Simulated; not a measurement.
# BeTe5: one candidate of a structure search, part 3 of 3

Where does this trial cell of BeTe5 go when cell and atoms are let free?

DFT PBE, scalar-relativistic, plane waves, PAW. The steps go on from the part before.

## (5) Full relaxation

The end of the coarse run is made exact in the group found at a tolerance of 0.06 Å and reduced to its primitive cell.

Contents of input.yaml:

```yaml
crystal:
  lattice:
    - [7.1975189087, 0.0, 0.0]
    - [-3.5987594544, 6.2332342192, 0.0]
    - [0.0, 0.0, 3.7549191524]
  atoms:
    - { symbol: Be, position: [0.0, 0.0, 0.5] }
    - { symbol: Te, position: [0.3333333333, 0.6666666667, 0.5] }
    - { symbol: Te, position: [0.0, 0.7404450126, 0.0] }
    - { symbol: Te, position: [0.7404450126, 0.0, 0.0] }
    - { symbol: Te, position: [0.2595549874, 0.2595549874, 0.0] }
    - { symbol: Te, position: [0.6666666667, 0.3333333333, 0.5] }
basis:
  ecutwfc: 420
kpoints:
  mp_grid: { grid: [6, 6, 10] }
hamiltonian:
  xc: pbe
scf:
  occupations: { method: gaussian, width: 0.1 }
output:
  forces: true
  stress: true
  eigenvalues: true
relax:
  adjacent_minimum: "off"
  f_tol: 0.01
  max_steps: 80
  cell: { stress_tol: 0.05 }
```

Launch:

```bash
$ dft run input.yaml --threads 1 --pin off --max-ram 2560MiB --backend cpu --events-out ev --progress --plain --runs-dir out
```

What it wrote:

```text
Warning: RAYON_NUM_THREADS=1 ignored (pool sized by the plan → 1); use --threads N
Engine: dft, x86_64-unknown-linux-gnu
Pseudopotentials: kind: paw
Pseudopotential: Be, paw, valence charge 2, recommended cutoff 420 eV (normal), Be.paw
Pseudopotential: Te, paw, valence charge 16, recommended cutoff 420 eV (normal), Te.paw
Functional definition: PBE
  parameter kappa = 0.804
  parameter beta = 0.06672455060314922
  exchange = pbe_x(kappa = kappa, mu = beta*pi^2/3)
  correlation = pbe_c(beta = beta)
Crystal: 6 atoms, lattice volume = 168.460 Å³
Basis set: ecut = 420 eV, 3325 PW (Γ), exchange–correlation on 100×100×54 points (8 copies of the dense FFT grid, shifted against one another)
Bands: 50, of which v1, the nominal top of the filled ones, is band 41 counted from 1 (40 counted from 0)
Symmetry: 12 space group operations
Space group: P-62m (ITA 189), of the structure as read, at distance tolerance 5.5e-5 Å
k-points: 42 of 360 (time reversal used)
Non-local potential: Be, projectors of the file, l = 0: 2, l = 1: 2, l = 2: 1
Non-local potential: Te, projectors of the file, l = 0: 2, l = 1: 2, l = 2: 2, l = 3: 2
PAW form: soft (Blöchl's): semilocal exchange-correlation on the pseudo side does not see the compensation charge
PAW one-centre angular grid: Be, 110 points (default); XC on 64 Gauss nodes
PAW one-centre angular grid: Te, 590 points (default); XC on 64 Gauss nodes
Initial density: superposition of atomic densities (neutral atoms: chi_scale 0, normalization atom), corrected by the library's trained network
Initial wavefunctions: pseudopotential atomic-orbital guess
Functional: x = pbe(κ = 0.804, μ = 0.2195149727645171), c = pbe(β = 0.06672455060314922)
SCF iter   1: F=—  HF=-34990.998303 eV  |F-HF|=—  |Δ(HF+E_count)|=         —  Δρ=2.15e-3  dr2=7.03e-3  ethr=1.77e-3  ⟨swp⟩=11.2  Hψ=9942  notcnv=0  defer=13
preconditioner: auto → Kerker (q_TF=auto, 2.420 Å⁻¹)  [metal: Δε(μ)=0.018 eV  Ē_g=8.445 eV  σ=0.100 eV  W_gap=0.10  n_scr=44 (ndim 8)  ℏωp=16.2 eV  f_vac=0.007  D(μ)=4.23/eV (n_scr^D=32)]
SCF iter   2: F=—  HF=-34990.999813 eV  |F-HF|=—  |Δ(HF+E_count)|=   1.51e-3  Δρ=1.35e-3  dr2=2.39e-3  ethr=8.58e-6  ⟨swp⟩=2.1  Hψ=3085  notcnv=0  defer=16
SCF iter   3: F=—  HF=-34991.001074 eV  |F-HF|=—  |Δ(HF+E_count)|=   1.26e-3  Δρ=2.60e-4  dr2=1.33e-4  ethr=2.91e-6  ⟨swp⟩=2.0  Hψ=2667  notcnv=0  defer=16
SCF iter   4: F=—  HF=-34991.001110 eV  |F-HF|=—  |Δ(HF+E_count)|=   3.56e-5  Δρ=7.40e-5  dr2=1.33e-5  ethr=1.62e-7  ⟨swp⟩=2.3  Hψ=2843  notcnv=0  defer=16
SCF iter   5: F=—  HF=-34991.001148 eV  |F-HF|=—  |Δ(HF+E_count)|=   3.88e-5  Δρ=2.85e-5  dr2=2.67e-6  ethr=1.63e-8  ⟨swp⟩=2.1  Hψ=2943  notcnv=0  defer=16
SCF iter   6: F=—  HF=-34991.001149 eV  |F-HF|=—  |Δ(HF+E_count)|=   6.23e-7  Δρ=7.99e-6  dr2=2.07e-7  ethr=3.25e-9  ⟨swp⟩=2.6  Hψ=3089  notcnv=0  defer=16
SCF iter   7: F=-34991.001149 eV  HF=-34991.001149 eV  |F-HF|=5.60e-10  |Δ(HF+E_count)|=   7.71e-8  Δρ=2.54e-6  dr2=1.83e-8  ethr=1.22e-10  ⟨swp⟩=11.0  Hψ=8681  notcnv=0
SCF 1 converged in 7 iterations: F = -34991.001149 eV  dr2 = 1.83e-8
relax step   1: F+E_penalty+E_count = -34991.00114904 eV  Δ(F+E_penalty+E_count) = +0.000e0 eV  max|allowed force component| = 4.585e-2 eV/Å  Δτ_max = 0.0000 Å  P = +0.072 GPa  Ω = 168.460 Å³  (7 SCF iters, dr2 threshold 1.00e-7 eV, accepted)
Crystal: 6 atoms, lattice volume = 168.766 Å³
Initial density: handed on by an earlier stage of this run
Initial wavefunctions: those handed on with the density
iter 1 solved again at ethr=1.92e-6 eV; its pass at ethr=3.10e-3 eV (dr2=1.57e-3 eV) is discarded
SCF iter   1: F=—  HF=-34991.001890 eV  |F-HF|=—  |Δ(HF+E_count)|=         —  Δρ=6.06e-4  dr2=1.55e-3  ethr=1.92e-6  ⟨swp⟩=3.0  Hψ=10029  notcnv=0
preconditioner: auto → Kerker (q_TF=auto, 2.419 Å⁻¹)  [metal: Δε(μ)=0.020 eV  Ē_g=8.444 eV  σ=0.100 eV  W_gap=0.11  n_scr=44 (ndim 8)  ℏωp=16.2 eV  f_vac=0.005  D(μ)=4.33/eV (n_scr^D=32)]
SCF iter   2: F=—  HF=-34991.001656 eV  |F-HF|=—  |Δ(HF+E_count)|=   2.33e-4  Δρ=3.00e-4  dr2=3.34e-4  ethr=1.89e-6  ⟨swp⟩=1.0  Hψ=2100  notcnv=0
SCF iter   3: F=—  HF=-34991.001598 eV  |F-HF|=—  |Δ(HF+E_count)|=   5.85e-5  Δρ=6.97e-5  dr2=9.80e-6  ethr=4.07e-7  ⟨swp⟩=2.0  Hψ=2490  notcnv=0
SCF iter   4: F=—  HF=-34991.001650 eV  |F-HF|=—  |Δ(HF+E_count)|=   5.20e-5  Δρ=2.37e-5  dr2=1.33e-6  ethr=1.20e-8  ⟨swp⟩=2.0  Hψ=2648  notcnv=0
SCF iter   5: F=—  HF=-34991.001650 eV  |F-HF|=—  |Δ(HF+E_count)|=   4.17e-7  Δρ=6.11e-6  dr2=1.91e-7  ethr=1.62e-9  ⟨swp⟩=2.0  Hψ=2670  notcnv=0
SCF iter   6: F=-34991.001650 eV  HF=-34991.001650 eV  |F-HF|=4.77e-9  |Δ(HF+E_count)|=   2.55e-8  Δρ=2.03e-6  dr2=1.32e-8  ethr=1.60e-10  ⟨swp⟩=6.2  Hψ=7511  notcnv=0
SCF 2 converged in 6 iterations: F = -34991.001650 eV  dr2 = 1.32e-8
relax step   2: F+E_penalty+E_count = -34991.00165041 eV  Δ(F+E_penalty+E_count) = -5.014e-4 eV  max|allowed force component| = 3.409e-2 eV/Å  Δτ_max = 0.0141 Å  P = +0.096 GPa  Ω = 168.766 Å³  energy of the carried Pulay correction = -5.271e-5 eV  (6 SCF iters, dr2 threshold 1.31e-7 eV, accepted)
Crystal: 6 atoms, lattice volume = 169.035 Å³
Basis set: ecut = 420 eV, 3361 PW (Γ), exchange–correlation on 100×100×54 points (8 copies of the dense FFT grid, shifted against one another)
iter 1 solved again at ethr=1.18e-7 eV; its pass at ethr=3.10e-3 eV (dr2=9.64e-5 eV) is discarded
SCF iter   1: F=—  HF=-34991.002108 eV  |F-HF|=—  |Δ(HF+E_count)|=         —  Δρ=1.45e-4  dr2=7.96e-5  ethr=1.18e-7  ⟨swp⟩=3.0  Hψ=9975  notcnv=0
preconditioner: auto → Kerker (q_TF=auto, 2.418 Å⁻¹)  [metal: Δε(μ)=0.019 eV  Ē_g=8.437 eV  σ=0.100 eV  W_gap=0.11  n_scr=44 (ndim 8)  ℏωp=16.2 eV  f_vac=0.006  D(μ)=4.31/eV (n_scr^D=32)]
SCF iter   2: F=—  HF=-34991.002137 eV  |F-HF|=—  |Δ(HF+E_count)|=   2.85e-5  Δρ=7.50e-5  dr2=1.80e-5  ethr=9.71e-8  ⟨swp⟩=1.0  Hψ=2100  notcnv=0
SCF iter   3: F=—  HF=-34991.002135 eV  |F-HF|=—  |Δ(HF+E_count)|=   2.23e-6  Δρ=1.98e-5  dr2=7.63e-7  ethr=2.19e-8  ⟨swp⟩=2.0  Hψ=2241  notcnv=0
SCF iter   4: F=—  HF=-34991.002135 eV  |F-HF|=—  |Δ(HF+E_count)|=   2.26e-7  Δρ=6.45e-6  dr2=9.99e-8  ethr=1.06e-10  ⟨swp⟩=7.2  Hψ=8389  notcnv=0
SCF iter   5: F=-34991.002135 eV  HF=-34991.002135 eV  |F-HF|=2.98e-10  |Δ(HF+E_count)|=   3.77e-8  Δρ=1.73e-6  dr2=1.12e-8  ethr=1.06e-10  ⟨swp⟩=4.2  Hψ=6596  notcnv=0
SCF 3 converged in 5 iterations: F = -34991.002135 eV  dr2 = 1.12e-8
relax step   3: F+E_penalty+E_count = -34991.00213487 eV  Δ(F+E_penalty+E_count) = -4.845e-4 eV  max|allowed force component| = 4.132e-4 eV/Å  Δτ_max = 0.0026 Å  P = +0.011 GPa  Ω = 169.035 Å³  energy of the carried Pulay correction = -9.892e-5 eV  (5 SCF iters, dr2 threshold 8.66e-8 eV, accepted)
Initial wavefunctions: pseudopotential atomic-orbital guess (no wavefunctions were taken with the density)
iter 1 solved again at ethr=8.52e-7 eV; its pass at ethr=3.10e-3 eV (dr2=6.98e-4 eV) is discarded
SCF iter   1: F=—  HF=-34991.001904 eV  |F-HF|=—  |Δ(HF+E_count)|=         —  Δρ=1.03e-4  dr2=3.85e-7  ethr=8.52e-7  ⟨swp⟩=3.5  Hψ=14729  notcnv=0
eigensolver tolerance schedule: the retry pair's looser diagonalisation over-reported the residual by 1812.68 of it (diagonalisation noise at 0.99 of the residual, at the tolerance the schedule requests for it); recorded, not acted on — ethr = c·dr2/N_el stays at c = 1.0e-1
preconditioner: auto → Kerker (q_TF=auto, 2.418 Å⁻¹)  [metal: Δε(μ)=0.016 eV  Ē_g=8.437 eV  σ=0.100 eV  W_gap=0.09  n_scr=44 (ndim 8)  ℏωp=16.2 eV  f_vac=0.006  D(μ)=4.31/eV (n_scr^D=32)]
SCF iter   2: F=—  HF=-34991.002166 eV  |F-HF|=—  |Δ(HF+E_count)|=   2.62e-4  Δρ=5.23e-5  dr2=1.01e-7  ethr=4.70e-10  ⟨swp⟩=2.8  Hψ=3829  notcnv=0
SCF iter   3: F=—  HF=-34991.002242 eV  |F-HF|=—  |Δ(HF+E_count)|=   7.64e-5  Δρ=8.73e-7  dr2=1.07e-9  ethr=1.24e-10  ⟨swp⟩=2.0  Hψ=2320  notcnv=0
SCF iter   4: F=—  HF=-34991.002242 eV  |F-HF|=—  |Δ(HF+E_count)|=   1.08e-8  Δρ=3.29e-7  dr2=3.39e-10  ethr=1.00e-12  ⟨swp⟩=8.2  Hψ=9131  notcnv=0
SCF iter   5: F=-34991.002242 eV  HF=-34991.002242 eV  |F-HF|=2.91e-11  |Δ(HF+E_count)|=  3.06e-10  Δρ=1.26e-7  dr2=4.53e-11  ethr=1.00e-12  ⟨swp⟩=3.7  Hψ=7239  notcnv=0
SCF 4 converged in 5 iterations: F = -34991.002242 eV  dr2 = 4.53e-11
relax step   4: F+E_penalty+E_count = -34991.00224237 eV  Δ(F+E_penalty+E_count) = -1.075e-4 eV  max|allowed force component| = 3.987e-4 eV/Å  Δτ_max = 0.0000 Å  P = +0.011 GPa  Ω = 169.035 Å³  stress off target by 2.50e-2 GPa  SCF on the basis re-selected at this cell (its energy is not comparable with the rows above)  (5 SCF iters)
basis re-selected at this cell: Δ(F+E_penalty+E_count) = -1.075e-4 eV, ΔP = -0.000 GPa vs the last step (what re-selecting the basis moved, of the pressure what is left beyond the Pulay correction that the steps carried, after the strain that the cell walked since its last selection, with what the two solves' SCF thresholds leave and, on support functions, any second-order correction that the steps lacked; it is no measure of the basis error at this ecutwfc). This SCF's stress stands 2.50e-2 GPa from its target on what of the cell is left free (relax.cell.stress_tol is 5.00e-2 GPa) and its largest allowed force component is 3.99e-4 eV/Å (relax.f_tol is 1.00e-2 eV/Å): within both
SCF converged after 5 iterations
Free energy (F): -34991.002242 eV
Harris-Foulkes:  -34991.002242 eV  (|F-HF|=2.91e-11)
Internal energy: -34990.980713 eV  (E = F + TS)
E sigma→0 (E₀):  -34990.991478 eV
Entropy (-TS):   -0.021529 eV (-3.588 meV/atom)
Fermi energy:    9.334074 eV
--- Per-component energies (eV) ---
  E_band       = -1264.985470
  E_kinetic    = 918.162400
  E_local      = -6072.770256  (includes V_loc(G=0)·N_el)
  E_nonlocal   = -1548.164183
  E_hartree    = 3937.306823
  E_xc         = -638.961578
  E_vxc        = -538.446074  (∫ρ·V_xc dr)
  E_paw        = -23369.353925  (= ΣΔE_a)
  E_vpaw       = -1898.380243  (= ΣTr[D̂ρ^β])
  E_aug_tail   = -0.000961  (compensation charges beyond the density's cutoff)
  E_ewald      = -8217.199032
  E_smearing   = -0.021529  (= −TS)
  E_closure    = 0.000000  (closes the sum)
  Σ components = -34991.002242   (vs F -34991.002242, Δ=0.00e0)
--- Forces (eV/Å), atoms counted from 1 ---
  atom   1  Be     0.00000000    -0.00000000    -0.00000000
  atom   2  Te    -0.00000000     0.00000000    -0.00000000
  atom   3  Te     0.00019937    -0.00034532     0.00000000
  atom   4  Te    -0.00039874    -0.00000000     0.00000000
  atom   5  Te     0.00019937     0.00034532    -0.00000000
  atom   6  Te    -0.00000000     0.00000000     0.00000000
  max |Σ_I F_I| component: 1.59e-17 eV/Å
--- Stress (GPa, compression-positive) ---
        0.024964      -0.000000      -0.000000
       -0.000000       0.024964       0.000000
       -0.000000       0.000000      -0.018145
  P = ⅓ Tr σ = 0.0106 GPa (0.106 kbar)
--- Band table (eV; the first three rows and the last of 42) ---
  k-point 0: bands = ["-28.0287", "-28.0229", "-28.0229", "-28.0084", "-28.0084", "-27.9932", "-27.9653", "-27.9578", "-27.9578", "-27.9515", "-27.9515", "-27.9507", "-27.9490", "-27.9392", "-27.9392", "-27.5796", "-27.5790", "-27.5572", "-27.5572", "-27.5568", "-27.5568", "-27.5146", "-27.5146", "-27.5139", "-27.5139", "-4.1996", "-2.0007", "-2.0007", "-1.6918", "-1.2715", "4.1167", "4.1167", "5.2173", "6.7791", "7.3489", "7.3489", "9.3294", "9.3294", "9.4651", "9.6224", "9.6868", "9.6868", "9.7635", "10.3572", "10.3572", "11.7570", "14.0815", "14.0815", "14.3403", "14.7600"]
  k-point 1: bands = ["-28.0287", "-28.0230", "-28.0230", "-28.0083", "-28.0083", "-27.9932", "-27.9655", "-27.9579", "-27.9579", "-27.9517", "-27.9517", "-27.9498", "-27.9492", "-27.9383", "-27.9383", "-27.5788", "-27.5781", "-27.5574", "-27.5574", "-27.5570", "-27.5570", "-27.5145", "-27.5145", "-27.5139", "-27.5139", "-4.1189", "-1.9332", "-1.9332", "-1.6270", "-1.2484", "4.2175", "4.2175", "4.9569", "6.5300", "7.3663", "7.3663", "8.3831", "8.4207", "8.4207", "9.3021", "9.6886", "9.6886", "10.3976", "10.8275", "10.8275", "12.5025", "13.9937", "13.9937", "14.8053", "14.8881"]
  k-point 2: bands = ["-28.0287", "-28.0230", "-28.0230", "-28.0083", "-28.0083", "-27.9931", "-27.9661", "-27.9584", "-27.9584", "-27.9522", "-27.9522", "-27.9498", "-27.9475", "-27.9360", "-27.9360", "-27.5766", "-27.5759", "-27.5581", "-27.5581", "-27.5576", "-27.5576", "-27.5144", "-27.5144", "-27.5138", "-27.5138", "-3.8848", "-1.7436", "-1.7436", "-1.4454", "-1.2082", "4.3041", "4.5147", "4.5147", "5.9962", "6.7652", "6.7652", "7.1306", "7.9503", "7.9503", "8.6667", "9.3542", "9.3542", "10.9563", "10.9856", "10.9856", "13.8046", "13.8046", "13.8585", "14.2590", "15.1529"]
  k-point 41: bands = ["-28.0289", "-28.0228", "-28.0228", "-28.0081", "-28.0081", "-27.9935", "-27.9680", "-27.9598", "-27.9598", "-27.9533", "-27.9533", "-27.9515", "-27.9415", "-27.9302", "-27.9302", "-27.5704", "-27.5704", "-27.5600", "-27.5595", "-27.5595", "-27.5589", "-27.5147", "-27.5138", "-27.5138", "-27.5130", "-2.7578", "-1.3026", "-1.3026", "-1.1952", "-1.1952", "3.0439", "4.8526", "4.8526", "4.8741", "5.0569", "5.0569", "7.3660", "7.7849", "7.7849", "8.5378", "8.7899", "8.8106", "8.8106", "10.3361", "10.3361", "12.5320", "12.5320", "12.6481", "12.9564", "16.7226"]
--- Relaxed structure (3 steps of the walk, 3 accepted, 1 SCFs on fresh bases) ---
  F+E_penalty+E_count = -34991.00224237 eV   max|allowed force component| = 3.987e-4 eV/Å   (the final SCF, on the basis selected at the relaxed cell)
  cell:  # Å, volume = 169.0346 Å³
    - [7.215021985497934, 2.8937692747596294e-11, 5.231190113427691e-31]
    - [-3.607510992774028, 6.248392328289982, 1.1307227434238804e-19]
    - [-2.8370537315023103e-34, 6.811508016631736e-20, 3.749469018196055]
  atoms:
    - { symbol: Be, position: [-1.392626951098006e-20, -5.797964771649727e-20, 0.49999999999999994] }
    - { symbol: Te, position: [0.3333333333333333, 0.6666666666666667, 0.49999999999999994] }
    - { symbol: Te, position: [-1.1102230246251565e-16, 0.7420432163741282, 4.9091238282640133e-20] }
    - { symbol: Te, position: [0.7420432163741283, -8.398356156249402e-20, 2.27347315279444e-31] }
    - { symbol: Te, position: [0.2579567836258717, 0.2579567836258717, -4.909123828286745e-20] }
    - { symbol: Te, position: [0.6666666666666667, 0.3333333333333333, 0.49999999999999994] }
```

Run time: 3.9 min. Hardware: 1 thread of Intel Xeon at 2.50GHz (Skylake/Cascade Lake), shared host; peak memory 0.57 GiB.

Step by step:

```
step  E - E(step 1) (eV/cell)  largest force component (eV/Å)  pressure (GPa)  volume (Å³)
   1                   0.0000                          0.0458            0.07       168.46
   2                  -0.0005                          0.0341            0.10       168.77
   3                  -0.0010                          0.0004            0.01       169.03
   4                  -0.0011                          0.0004            0.01       169.03
```

Step 1 is the start. Step 4 repeats the geometry before it on a plane-wave basis chosen anew for that cell, so its energy need not be comparable with the rows above.

|  | before | after | change |
| --- | --- | --- | --- |
| a (Å) | 7.198 | 7.215 | +0.2 % |
| b (Å) | 7.198 | 7.215 | +0.2 % |
| c (Å) | 3.755 | 3.749 | -0.1 % |
| volume (Å³/atom) | 28.08 | 28.17 | +0.3 % |
| shortest distance (Å) | 2.649 | 2.642 | -0.3 % |
| space group (0.01 Å) | P-62m | P-62m | same |

The run keeps the 12 symmetry operations of the start, so it could not have lowered the symmetry.

## (6) Variant: mp_grid.shift [0.5, 0.5, 0.5]

Contents of input.yaml:

```yaml
crystal:
  lattice:
    - [7.2150219855, 0.0, 0.0]
    - [-3.6075109928, 6.2483923283, 0.0]
    - [0.0, 0.0, 3.7494690182]
  atoms:
    - { symbol: Be, position: [0.0, 0.0, 0.5] }
    - { symbol: Te, position: [0.3333333333, 0.6666666667, 0.5] }
    - { symbol: Te, position: [0.0, 0.7420432164, 0.0] }
    - { symbol: Te, position: [0.7420432164, 0.0, 0.0] }
    - { symbol: Te, position: [0.2579567836, 0.2579567836, 0.0] }
    - { symbol: Te, position: [0.6666666667, 0.3333333333, 0.5] }
basis:
  ecutwfc: 420
kpoints:
  mp_grid: { grid: [6, 6, 10], shift: [0.5, 0.5, 0.5] }
hamiltonian:
  xc: pbe
scf:
  occupations: { method: gaussian, width: 0.1 }
output:
  forces: true
  eigenvalues: true
  stress: true
```

Launch:

```bash
$ dft run input.yaml --threads 1 --pin off --max-ram 2560MiB --backend cpu --events-out ev --progress --plain --runs-dir out
```

What it wrote, shortened:

```text
Warning: crystal.symmetry: narrowed to the stabiliser of the k-point mesh — unitary ops 12 → 4; excluded 8 operations that carry a point of the 6×6×10 mesh (shift [0.5, 0.5, 0.5]) off the mesh (the run samples exactly the mesh kpoints.mp_grid names, as under crystal.symmetry.detect: [...]
Warning: RAYON_NUM_THREADS=1 ignored (pool sized by the plan → 1); use --threads N
[...]
Pseudopotentials: kind: paw
Pseudopotential: Be, paw, valence charge 2, recommended cutoff 420 eV (normal), Be.paw
Pseudopotential: Te, paw, valence charge 16, recommended cutoff 420 eV (normal), Te.paw
[...]
Fermi energy:    9.282516 eV
[...]
--- Forces (eV/Å), atoms counted from 1 ---
  atom   1  Be    -0.00017710    -0.00030675     0.00000000
  atom   2  Te     0.00173030     0.00033041     0.00000000
  atom   3  Te     0.01390370    -0.02620148     0.00000000
  atom   4  Te    -0.02964300    -0.00105979     0.00000000
  atom   5  Te     0.01477218     0.02558617     0.00000000
  atom   6  Te    -0.00057901     0.00166369     0.00000000
[...]
--- Stress (GPa, compression-positive) ---
       -0.050465      -0.044514       0.000000
       -0.044514      -0.101866       0.000000
        0.000000       0.000000       0.109278
  P = ⅓ Tr σ = -0.0144 GPa (-0.144 kbar)
--- Band table (eV; the first three rows and the last of 60) ---
[...]
```

Run time: 76 s. Hardware: 1 thread of Intel Xeon at 2.50GHz (Skylake/Cascade Lake), shared host; peak memory 0.62 GiB.

```csv
run,ending,energy change,pressure (GPa),gap (eV),force (eV/Å),cycles,time
step 5,converged,0,0.0,0.00,0.00,-,3.9 min
variant,converged,-0.8 meV/atom,0.0,0.00,0.03,7,76 s
```

Changing the k-point mesh moves the energy by -0.8 meV/atom, and the largest force goes from 0.00 to 0.03 eV/Å. The energy is not variational in the mesh, so the sign tells nothing.

## (7) Results

This closing draws on all 3 parts. Changes of volume or cell count from the first structure of part 1.

| quantity | value |
| --- | --- |
| symmetry at the end (tolerance 0.05 Å) | space group P-62m (No. 189) |
| conventional cell | a = 7.215 Å, b = 7.215 Å, c = 3.749 Å, α = 90.00°, β = 90.00°, γ = 120.00° |
| volume | 28.17 Å³/atom |
| energy over the elements | +0.26 eV/atom |
| gap on the mesh | none (metal) |

What this shows: The space group P-62m (No. 189) is kept, and the volume per atom shrinks by 22.7 % from the first guess. The formation energy is positive, so the separate elements lie lower. No finished test with a distortion of lower symmetry is shown, so the end may be a saddle point. Spin-orbit coupling is left out for Te.
